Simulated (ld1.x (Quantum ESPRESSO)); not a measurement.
# A TM potential for cerium, from input to tests

Aim: build the potential from the settings below, then test how well it stands in for the atom: other configurations, scattering, ghost states and the plane-wave cutoff that it needs.

Method: ld1.x (Quantum ESPRESSO) 7.5, PBEsol, scalar-relativistic.

## Step 1: The atom and the settings

The settings as typed:

* element: cerium (Ce, Z = 58)
* type: norm-conserving Troullier–Martins (Kleinman–Bylander form)
* frozen core: [Xe]
* valence charge: 4
* reference configuration: 4f1 5d1 6s1.5 6p0 (charge +0.5)
* partial waves: 6s (bound): rc 2.86 bohr; 6p (bound, empty): rc 3.80 bohr; 5d (bound): rc 3.15 bohr; 4f (bound): rc 1.65 bohr
* local potential: all-electron potential smoothed inside 3.45 bohr (lloc = -1)
* core correction: not asked for

An earlier all-electron run gives the scale for the radii.

All-electron outer shells of the reference configuration (PBEsol, scalar-relativistic, ld1.x):

```tsv
shell	level (eV)	outermost node (bohr)	outermost maximum (bohr)
5s	-43.44	0.75	1.37
5p	-26.05	0.81	1.55
4f	-8.25	–	0.71
6s	-6.08	1.81	3.63
5d	-5.72	0.92	2.15
6p	-3.32	2.14	4.60
```

## Step 2: Generation

The input, Ce.in:

```
 &input
   title='Ce', zed=58., rel=1, dft='PBESOL', iswitch=3,
   config='[Xe] 4f1 5d1 6s1.5 6p0',
   nld=4, rlderiv=4.10, eminld=-3.0, emaxld=5.0, deld=0.02
 /
 &inputp
   pseudotype=2, tm=.true., lloc=-1, rcloc=3.45,
   nlcc=.false.,
   file_pseudopw='Ce.UPF', file_wfcaegen='ae.wfc', file_wfcncgen='nc.wfc', file_beta='beta', file_chi='chi'
 /
4
6S  1  0   1.50   0.00  2.86  2.86  0.0
6P  2  1   0.00   0.00  3.80  3.80  0.0
5D  3  2   1.00   0.00  3.15  3.15  0.0
4F  4  3   1.00   0.00  1.65  1.65  0.0
 &test
   configts(1)='4f1 5d1 6s1.5 6p0'
 /
```

Started as:

```console
$ ld1.x < Ce.in > Ce.out
```

Output in Ce.out (without the banner and most projector matrices):

```text
     Program LD1 v.7.5
     --------------------------- All-electron run ----------------------------

     Ce
     scalar relativistic calculation

     atomic number is 58.00
     dft =PBESOL   lsd =0 sic =0 latt =0  beta=0.20 tr2=1.0E-14
     Exchange-correlation= PBESOL
                           (   1   4  10   8   0   0   0)
     mesh =1255 r(mesh) = 100.94310 a.u. xmin = -7.00 dx = 0.01250
     1 Ry =  13.60569312 eV, c = 137.03599908

     n l     nl                  e(Ry)          e(Ha)          e(eV)
     1 0     1S 1( 2.00)     -2958.7414     -1479.3707    -40255.7277
     2 0     2S 1( 2.00)      -473.9354      -236.9677     -6448.2193
     2 1     2P 1( 6.00)      -424.5321      -212.2660     -5776.0530
     3 0     3S 1( 2.00)      -102.2024       -51.1012     -1390.5345
     3 1     3P 1( 6.00)       -86.4928       -43.2464     -1176.7945
     4 0     4S 1( 2.00)       -20.8318       -10.4159      -283.4308
     4 1     4P 1( 6.00)       -15.7027        -7.8514      -213.6467
     3 2     3D 1(10.00)       -64.1658       -32.0829      -873.0199
     5 0     5S 1( 2.00)        -3.1929        -1.5965       -43.4420
     5 1     5P 1( 6.00)        -1.9146        -0.9573       -26.0497
     4 2     4D 1(10.00)        -8.3224        -4.1612      -113.2317
     4 3     4F 1( 1.00)        -0.6064        -0.3032        -8.2506
     5 2     5D 1( 1.00)        -0.4207        -0.2103        -5.7239
     6 0     6S 1( 1.50)        -0.4472        -0.2236        -6.0844
     6 1     6P 1( 0.00)        -0.2441        -0.1221        -3.3212

     final scf error:  9.2E-15 reached in  31 iterations

     Etot =  -17714.018638 Ry,   -8857.009319 Ha, -241011.501568 eV

     Ekin =   18774.700081 Ry,    9387.350040 Ha,  255442.807772 eV
     Encl =  -42904.845561 Ry,  -21452.422780 Ha, -583750.162192 eV
     Eh   =    6827.621739 Ry,    3413.810869 Ha,   92894.526139 eV
     Exc  =    -411.494897 Ry,    -205.747448 Ha,   -5598.673287 eV

     normalization and overlap integrals

     s(1S/1S) =  1.000000  <r> =   0.0246  <r2> =    0.0008  r(max) =   0.0158
     s(2S/2S) =  1.000000  <r> =   0.1052  <r2> =    0.0131  r(max) =   0.0887
     s(2P/2P) =  1.000000  <r> =   0.0924  <r2> =    0.0104  r(max) =   0.0717
     s(3S/3S) =  1.000000  <r> =   0.2788  <r2> =    0.0888  r(max) =   0.2534
     s(3P/3P) =  1.000000  <r> =   0.2768  <r2> =    0.0888  r(max) =   0.2502
     s(4S/4S) =  1.000000  <r> =   0.6375  <r2> =    0.4584  r(max) =   0.5928
     s(4P/4P) =  1.000000  <r> =   0.6750  <r2> =    0.5179  r(max) =   0.6154
     s(3D/3D) =  1.000000  <r> =   0.2537  <r2> =    0.0758  r(max) =   0.2049
     s(5S/5S) =  1.000000  <r> =   1.5164  <r2> =    2.5831  r(max) =   1.3697
     s(5P/5P) =  1.000000  <r> =   1.7579  <r2> =    3.5019  r(max) =   1.5520
     s(4D/4D) =  1.000000  <r> =   0.7445  <r2> =    0.6428  r(max) =   0.6551
     s(4F/4F) =  1.000000  <r> =   1.1015  <r2> =    1.6091  r(max) =   0.7061
     s(5D/5D) =  1.000000  <r> =   2.8238  <r2> =    9.4844  r(max) =   2.1480
     s(6S/6S) =  1.000000  <r> =   4.1298  <r2> =   19.1716  r(max) =   3.6312
     s(6P/6P) =  1.000000  <r> =   5.3006  <r2> =   31.7395  r(max) =   4.6046

     ------------------------ End of All-electron run ------------------------

     --------------------- Generating NC pseudopotential ---------------------

      Generating local potential from pseudized AE potential:
      Matching radius rcloc =   3.4500

      Local pseudo, rcloc= 3.454 Estimated cut-off energy=     1.97 Ry

      Wfc   6S  rcut= 2.828  Using Troullier-Martins method

      Wfc   6P  rcut= 3.817  Using Troullier-Martins method

      Wfc   5D  rcut= 3.125  Using Troullier-Martins method

      Wfc   4F  rcut= 1.632  Using Troullier-Martins method

     ------------------- End of pseudopotential generation -------------------

     [... the all-electron block is printed once more ...]


     Computing logarithmic derivative in   4.08911
     Message from routine run_pseudo:
     Warning: convergence not achieved
     Computing logarithmic derivative in   4.08911
     Computing the partial wave expansion
     R is outside the sphere for l=    0 j= 0.00
     R is outside the sphere for l=    1 j= 0.00
     R is outside the sphere for l=    2 j= 0.00
     R is outside the sphere for l=    3 j= 0.00

     ---------------------- Testing the pseudopotential ----------------------

     Ce
     scalar relativistic calculation

     atomic number is 58.00   valence charge is  4.00
     dft =PBESOL   lsd =0 sic =0 latt =0  beta=0.20 tr2=1.0E-14
     mesh =1255 r(mesh) = 100.94310 xmin = -7.00 dx = 0.01250

     n l     nl             e AE (Ry)        e PS (Ry)    De AE-PS (Ry)
     4 3     4F   1( 1.00)       -0.60641       -0.60640       -0.00000
     3 2     5D   1( 1.00)       -0.42070       -0.42070        0.00000
     1 0     6S   1( 1.50)       -0.44719       -0.44719       -0.00000
     2 1     6P   1( 0.00)       -0.24410       -0.24410       -0.00000

     eps = 1.3E-11  iter =201

     Etot =  -17714.018638 Ry,   -8857.009319 Ha, -241011.501568 eV
     Etotps =    -5.250383 Ry,      -2.625191 Ha,     -71.435095 eV

     Ekin =      20.116686 Ry,      10.058343 Ha,     273.701457 eV
     Encl =     -11.946139 Ry,      -5.973069 Ha,    -162.535501 eV
     Ehrt =       3.997596 Ry,       1.998798 Ha,      54.390071 eV
     Ecxc =      -1.514261 Ry,      -0.757130 Ha,     -20.602565 eV
     Epseu=     -15.904266 Ry,      -7.952133 Ha,    -216.388557 eV

     ---------------------- End of pseudopotential test ----------------------
```

Wall time 3.5 s (1 thread of Neoverse-V1, shared host). (Generation and the later configuration tests together.)

All-electron and pseudo partial waves u(r) = r·R(r), from the program's wave files:

| r (bohr) | 5d AE | 5d PS | 6p AE | 6p PS |
| --- | --- | --- | --- | --- |
| 0.190 | 0.1699 | 0.0025 | -0.0891 | 0.0021 |
| 0.380 | -0.1481 | 0.0191 | 0.0678 | 0.0082 |
| 0.570 | -0.2849 | 0.0601 | 0.1280 | 0.0180 |
| 0.760 | -0.1719 | 0.1289 | 0.0210 | 0.0310 |
| 0.950 | 0.0322 | 0.2210 | -0.1100 | 0.0467 |
| 1.140 | 0.2321 | 0.3255 | -0.1962 | 0.0643 |
| 1.330 | 0.3932 | 0.4284 | -0.2263 | 0.0832 |
| 1.520 | 0.5086 | 0.5168 | -0.2100 | 0.1031 |
| 1.710 | 0.5827 | 0.5823 | -0.1619 | 0.1238 |
| 1.900 | 0.6234 | 0.6222 | -0.0952 | 0.1455 |
| 2.090 | 0.6389 | 0.6387 | -0.0200 | 0.1687 |
| 2.280 | 0.6362 | 0.6365 | 0.0567 | 0.1942 |
| 2.470 | 0.6211 | 0.6214 | 0.1306 | 0.2225 |
| 2.660 | 0.5979 | 0.5980 | 0.1990 | 0.2543 |
| 2.850 | 0.5698 | 0.5698 | 0.2605 | 0.2894 |
| 3.040 | 0.5389 | 0.5389 | 0.3145 | 0.3268 |
| 3.230 | 0.5069 | 0.5069 | 0.3610 | 0.3648 |
| 3.420 | 0.4746 | 0.4746 | 0.4000 | 0.4007 |
| 3.610 | 0.4426 | 0.4426 | 0.4319 | 0.4319 |
| 3.800 | 0.4115 | 0.4115 | 0.4569 | 0.4569 |
| 3.990 | 0.3813 | 0.3813 | 0.4757 | 0.4757 |
| 4.180 | 0.3523 | 0.3523 | 0.4885 | 0.4885 |
| 4.370 | 0.3247 | 0.3247 | 0.4961 | 0.4961 |
| 4.560 | 0.2984 | 0.2984 | 0.4988 | 0.4988 |
| 4.750 | 0.2735 | 0.2735 | 0.4973 | 0.4973 |
| 4.940 | 0.2501 | 0.2501 | 0.4921 | 0.4921 |

## Step 3: Testing the new file in other configurations

The input, Ce.test.in:

```
 &input
   title='Ce', zed=58., rel=1, dft='PBESOL', iswitch=2,
   config='[Xe] 4f1 5d1 6s1.5 6p0'
 /
 &test
   file_pseudo='Ce.UPF', nconf=8,
   configts(1)='4f1 5d1 6s1.5 6p0',
   configts(2)='4f1 5d1 6s2 6p0',
   configts(3)='4f1 5d1 6s1 6p0',
   configts(4)='4f1 5d1 6s0 6p0',
   configts(5)='4f2 5d0 6s2 6p0',
   configts(6)='4f2 5d1 6s0 6p0',
   configts(7)='4f0 5d1 6s2 6p0',
   configts(8)='4f1 5d1 6s0 6p2'
 /
```

Started as:

```console
$ ld1.x < Ce.test.in > Ce.test.out
```

Ce.test.out, the pseudopotential blocks, each with the warnings that came before it:

```text
     Warning: convergence not achieved
     ---------------------- Testing the pseudopotential ----------------------

     Ce
     scalar relativistic calculation

     atomic number is 58.00   valence charge is  4.00
     dft =PBESOL   lsd =0 sic =0 latt =0  beta=0.20 tr2=1.0E-14
     mesh =1255 r(mesh) = 100.94310 xmin = -7.00 dx = 0.01250

     n l     nl             e AE (Ry)        e PS (Ry)    De AE-PS (Ry)
     4 3     4F   1( 1.00)       -0.60641       -0.60640       -0.00000
     3 2     5D   1( 1.00)       -0.42070       -0.42070        0.00000
     1 0     6S   1( 1.50)       -0.44719       -0.44719       -0.00000
     2 1     6P   1( 0.00)       -0.24410       -0.24410       -0.00000

     eps = 1.5E-12  iter =201

     Etot =  -17714.018638 Ry,   -8857.009319 Ha, -241011.501569 eV
     Etotps =    -5.250383 Ry,      -2.625191 Ha,     -71.435095 eV

     Ekin =      20.116686 Ry,      10.058343 Ha,     273.701457 eV
     Encl =     -11.946139 Ry,      -5.973069 Ha,    -162.535501 eV
     Ehrt =       3.997596 Ry,       1.998798 Ha,      54.390071 eV
     Ecxc =      -1.514261 Ry,      -0.757130 Ha,     -20.602565 eV
     Epseu=     -15.904266 Ry,      -7.952133 Ha,    -216.388557 eV

     ---------------------- End of pseudopotential test ----------------------

     Warning: convergence not achieved
     ---------------------- Testing the pseudopotential ----------------------

     Ce
     [...]
     n l     nl             e AE (Ry)        e PS (Ry)    De AE-PS (Ry)
     4 3     4F   1( 1.00)       -0.39859       -0.41162        0.01303  !
     3 2     5D   1( 1.00)       -0.22586       -0.22931        0.00346
     1 0     6S   1( 2.00)       -0.27709       -0.27798        0.00089
     2 1     6P   1( 0.00)       -0.09807       -0.09810        0.00003

     eps = 1.9E-10  iter =201

     Etot =  -17714.199227 Ry,   -8857.099613 Ha, -241013.958600 eV
     Etotps =    -5.431280 Ry,      -2.715640 Ha,     -73.896333 eV
     dEtot_ae =      -0.180588 Ry
     dEtot_ps =      -0.180898 Ry,   Delta E=       0.000309 Ry

     [...]
     ---------------------- End of pseudopotential test ----------------------

     Warning: convergence not achieved
     Warning: n=4, l=3 expected 0 nodes, found 1
     ---------------------- Testing the pseudopotential ----------------------

     Ce
     [...]
     n l     nl             e AE (Ry)        e PS (Ry)    De AE-PS (Ry)
     4 3     4F   1( 1.00)       -0.83377       -0.81265       -0.02112  !
     3 2     5D   1( 1.00)       -0.63096       -0.62344       -0.00752  !
     1 0     6S   1( 1.00)       -0.62599       -0.62319       -0.00280
     2 1     6P   1( 0.00)       -0.39981       -0.39854       -0.00127

     eps = 2.7E-12  iter =201

     Etot =  -17713.750676 Ry,   -8856.875338 Ha, -241007.855756 eV
     Etotps =    -4.982942 Ry,      -2.491471 Ha,     -67.796379 eV
     dEtot_ae =       0.267962 Ry
     dEtot_ps =       0.267441 Ry,   Delta E=       0.000522 Ry

     [...]
     ---------------------- End of pseudopotential test ----------------------

     Warning: n=1, l=0 expected 0 nodes, found 1
     ---------------------- Testing the pseudopotential ----------------------

     Ce
     [...]
     n l     nl             e AE (Ry)        e PS (Ry)    De AE-PS (Ry)
     4 3     4F   1( 1.00)       -1.33911       -1.34787        0.00876  !
     3 2     5D   1( 1.00)       -1.08906       -1.08528       -0.00378
     1 0     6S   1( 0.00)       -1.00138       -1.08590        0.08452  !
     2 1     6P   1( 0.00)       -0.72863       -0.71867       -0.00996  !

     eps = 1.5E-16  iter =  9

     Etot =  -17712.939444 Ry,   -8856.469722 Ha, -240996.818376 eV
     Etotps =    -4.175440 Ry,      -2.087720 Ha,     -56.809753 eV
     dEtot_ae =       1.079195 Ry
     dEtot_ps =       1.074943 Ry,   Delta E=       0.004252 Ry

     [...]
     ---------------------- End of pseudopotential test ----------------------

     BEWARE! Errors in PS-KS equations
     Warning: n=2, l=1 expected 0 nodes, found 2
     Warning: n=3, l=2 expected 0 nodes, found 1
     ---------------------- Testing the pseudopotential ----------------------

     Ce
     [...]
     n l     nl             e AE (Ry)        e PS (Ry)    De AE-PS (Ry)
     4 3     4F   1( 2.00)       -0.04810       -0.00039       -0.04771  !
     3 2     5D   1( 0.00)       -0.15630       -0.15630        0.00000
     1 0     6S   1( 2.00)       -0.25279       -0.32862        0.07584  !
     2 1     6P   1( 0.00)       -0.09150       -0.09150        0.00000

     eps = 8.9E-15  iter = 25

     Etot =  -17714.224014 Ry,   -8857.112007 Ha, -241014.295844 eV
     Etotps =    -0.658028 Ry,      -0.329014 Ha,      -8.952933 eV
     dEtot_ae =      -0.205375 Ry
     dEtot_ps =       4.592354 Ry,   Delta E=      -4.797730 Ry

     [...]
     ---------------------- End of pseudopotential test ----------------------

     ---------------------- Testing the pseudopotential ----------------------

     Ce
     [...]
     n l     nl             e AE (Ry)        e PS (Ry)    De AE-PS (Ry)
     4 3     4F   1( 2.00)       -0.33635       -0.25573       -0.08062  !
     3 2     5D   1( 1.00)       -0.44976       -0.42367       -0.02609  !
     1 0     6S   1( 0.00)       -0.51722       -0.52217        0.00495
     2 1     6P   1( 0.00)       -0.32375       -0.33384        0.01009  !

     eps = 1.9E-15  iter = 12

     Etot =  -17713.751980 Ry,   -8856.875990 Ha, -241007.873503 eV
     Etotps =    -4.939890 Ry,      -2.469945 Ha,     -67.210627 eV
     dEtot_ae =       0.266658 Ry
     dEtot_ps =       0.310493 Ry,   Delta E=      -0.043835 Ry

     [...]
     ---------------------- End of pseudopotential test ----------------------

     BEWARE! Errors in PS-KS equations
     ---------------------- Testing the pseudopotential ----------------------

     Ce
     [...]
     n l     nl             e AE (Ry)        e PS (Ry)    De AE-PS (Ry)
     4 3     4F   1( 0.00)       -1.47260       -1.47260        0.00000
     3 2     5D   1( 1.00)       -0.84097       -1.10984        0.26887  !
     1 0     6S   1( 2.00)       -0.73035       -0.73035        0.00000
     2 1     6P   1( 0.00)       -0.46901       -0.46901        0.00000

     eps = 6.2E-28  iter =  6

     Etot =  -17713.281673 Ry,   -8856.640837 Ha, -241001.474649 eV
     Etotps =    -2.570543 Ry,      -1.285272 Ha,     -34.974024 eV
     dEtot_ae =       0.736965 Ry
     dEtot_ps =       2.679839 Ry,   Delta E=      -1.942874 Ry

     [...]
     ---------------------- End of pseudopotential test ----------------------

     ---------------------- Testing the pseudopotential ----------------------

     Ce
     [...]
     n l     nl             e AE (Ry)        e PS (Ry)    De AE-PS (Ry)
     4 3     4F   1( 1.00)       -0.55973       -0.58254        0.02281  !
     3 2     5D   1( 1.00)       -0.35132       -0.35508        0.00376
     1 0     6S   1( 0.00)       -0.36129       -0.36288        0.00159
     2 1     6P   1( 2.00)       -0.16925       -0.16810       -0.00115

     eps = 9.4E-15  iter = 10

     Etot =  -17713.828160 Ry,   -8856.914080 Ha, -241008.909977 eV
     Etotps =    -5.059417 Ry,      -2.529709 Ha,     -68.836880 eV
     dEtot_ae =       0.190478 Ry
     dEtot_ps =       0.190965 Ry,   Delta E=      -0.000487 Ry

     [...]
     ---------------------- End of pseudopotential test ----------------------
```

2 tests gave no usable energy difference (4f2 5d0 6s2 6p0; 4f0 5d1 6s2 6p0).

Energies count from the reference configuration 4f1 5d1 6s1.5 6p0; the error is all-electron less pseudo. A star marks tests that logged a warning.

```csv
valence configuration,charge,ΔE all-electron (eV),error AE − PS (meV)
4f1 5d1 6s2 6p0 *,0,-2.457,+4.2
4f1 5d1 6s1 6p0 *,+1,3.646,+7.1
4f1 5d1 6s0 6p0 *,+2,14.683,+58
4f2 5d1 6s0 6p0,+1,3.628,-596
4f1 5d1 6s0 6p2,0,2.592,-6.6
```

## Step 4: Logarithmic derivatives

Taken from the files of the generation run. The phase is arctan(r·u′/u) with u = r·R, unwrapped, with energies in Ry. A pole is an energy at which the radial function vanishes at the test radius. The pseudo phase is shifted by a multiple of π to meet the all-electron one at the reference energy. Levels narrower than the energy grid can be missing from the poles. The last column is the largest difference on the grid between −1 and +1 Ry.

| channel | radius (bohr) | reference (Ry) | poles AE | poles PS | window around the reference with phases within 0.05 rad (Ry) | largest difference near zero (rad) |
| --- | --- | --- | --- | --- | --- | --- |
| s | 4.09 | -0.45 | 0.40, 4.22 | -0.33, 0.55, 4.13 | below -0.4 | 3.107 |
| p | 4.09 | -0.24 | -1.90, 1.09 | 0.35, 1.70 | -1.8 to -0.1 | 2.921 |
| d | 4.09 | -0.42 | -0.22, 2.41 | -0.21, 2.57 | below 0.6 | 0.155 |
| f | 4.09 | -0.61 | -0.60, 1.48, 4.43 | -0.60, 1.85 | below 0.2 | 0.466 |

Phases (rad) along the scan:

| E (Ry) | s AE | s PS | d AE | d PS |
| --- | --- | --- | --- | --- |
| -3.00 | 1.414 | 1.408 | 1.421 | 1.421 |
| -2.52 | 1.390 | 1.386 | 1.405 | 1.405 |
| -2.04 | 1.358 | 1.354 | 1.383 | 1.383 |
| -1.56 | 1.302 | 1.296 | 1.346 | 1.347 |
| -1.08 | 1.167 | 1.155 | 1.269 | 1.269 |
| -0.60 | 0.368 | 0.341 | 0.740 | 0.742 |
| -0.12 | -1.324 | -4.418 | -1.649 | -1.647 |
| 0.36 | -1.561 | -4.668 | -1.907 | -1.896 |
| 0.84 | -1.668 | -4.766 | -2.828 | -2.672 |
| 1.32 | -1.789 | -4.849 | -4.364 | -4.305 |
| 1.80 | -2.130 | -4.984 | -4.602 | -4.578 |
| 2.28 | -3.972 | -5.569 | -4.694 | -4.675 |
| 2.76 | -4.492 | -7.413 | -4.756 | -4.735 |
| 3.24 | -4.613 | -7.705 | -4.824 | -4.790 |
| 3.72 | -4.671 | -7.801 | -4.944 | -4.865 |
| 4.20 | -4.711 | -7.862 | -5.518 | -5.048 |
| 4.68 | -4.745 | -7.930 | -7.436 | -6.467 |

## Step 5: Cutoff and ghost test in a Bessel basis

This step uses the generator's waves and projectors in a separate script. Basis: spherical Bessel functions vanishing at 20 bohr, q² up to the cutoff; potential fixed at the reference.

All-electron valence levels (Ry): 6s -0.4472, 6p -0.2441, 5d -0.4207, 4f -0.6064. The lowest levels of each channel (Ry) by cutoff; the last column sums, over occupied levels, occupation times the distance from the level at 400 Ry. A positive value at high cutoff is not a bound level.

| cutoff (Ry) | s #1 | p #1 | d #1 | f #1 | Σ f·Δε (mRy) |
| --- | --- | --- | --- | --- | --- |
| 8 | -0.4445 | -0.2440 | -0.3978 | 0.0109 | 644.3 |
| 15 | -0.4462 | -0.2441 | -0.4204 | 0.0109 | 619.0 |
| 25 | -0.4469 | -0.2441 | -0.4207 | 0.0109 | 617.8 |
| 40 | -0.4471 | -0.2441 | -0.4207 | 0.0108 | 617.4 |
| 60 | -0.4472 | -0.2441 | -0.4207 | 0.0102 | 616.6 |
| 90 | -0.4472 | -0.2441 | -0.4207 | -0.4588 | 147.7 |
| 120 | -0.4472 | -0.2441 | -0.4207 | -0.5995 | 6.9 |
| 140 | -0.4472 | -0.2441 | -0.4207 | -0.6055 | 1.0 |
| 180 | -0.4472 | -0.2441 | -0.4207 | -0.6061 | 0.3 |
| 400 | -0.4472 | -0.2441 | -0.4207 | -0.6064 | 0.0 |

The sum stays within 10 mRy from 120 Ry and within 1 mRy from 140 Ry. The sum leaves out empty levels, which can need more. Ghost test: no level below the all-electron spectrum of its channel (s, p, d, f tested).

## Step 6: Outcome

| quantity | value |
| --- | --- |
| cutoffs for 10 and 1 mRy, occupied levels | 120 Ry and 140 Ry |
| bound ghosts | none below the valence levels; a pole at negative energy in s is suspect |
| largest test error (AE − PS) | -596 meV, for 4f2 5d1 6s0 6p0 (2 tests unsolved) |
| largest phase difference near zero energy, channels read | 3.107 rad |

By total energies transferability is poor: the largest error is 596 meV on 3.6 eV, for 4f2 5d1 6s0 6p0. Of the tests 2 gave no usable energy difference, which is a warning in itself. The potential is hard: the looser tolerance needs 120 Ry. The slowest occupied level is 4f: taken alone it needs 140 Ry to come within 1 mRy, against 15 Ry for 6s. The ghost test, which looks below the valence levels, finds nothing, but the pseudo curve has an extra pole at negative energy (s at -0.33 Ry): a spurious bound state among the atom's levels is likely, and the file can't be cleared. Of the channels read, s scatters worst near zero energy, by up to 3.11 rad. A step near π is an extra or missing state, not a misfit of shape. The pseudo curves have poles with no partner nearby in the atom's: s at -0.33 Ry, p at 0.35 Ry. At positive energy that is a spurious or a displaced resonance. These are tests on the free atom; a crystal test is still owed.
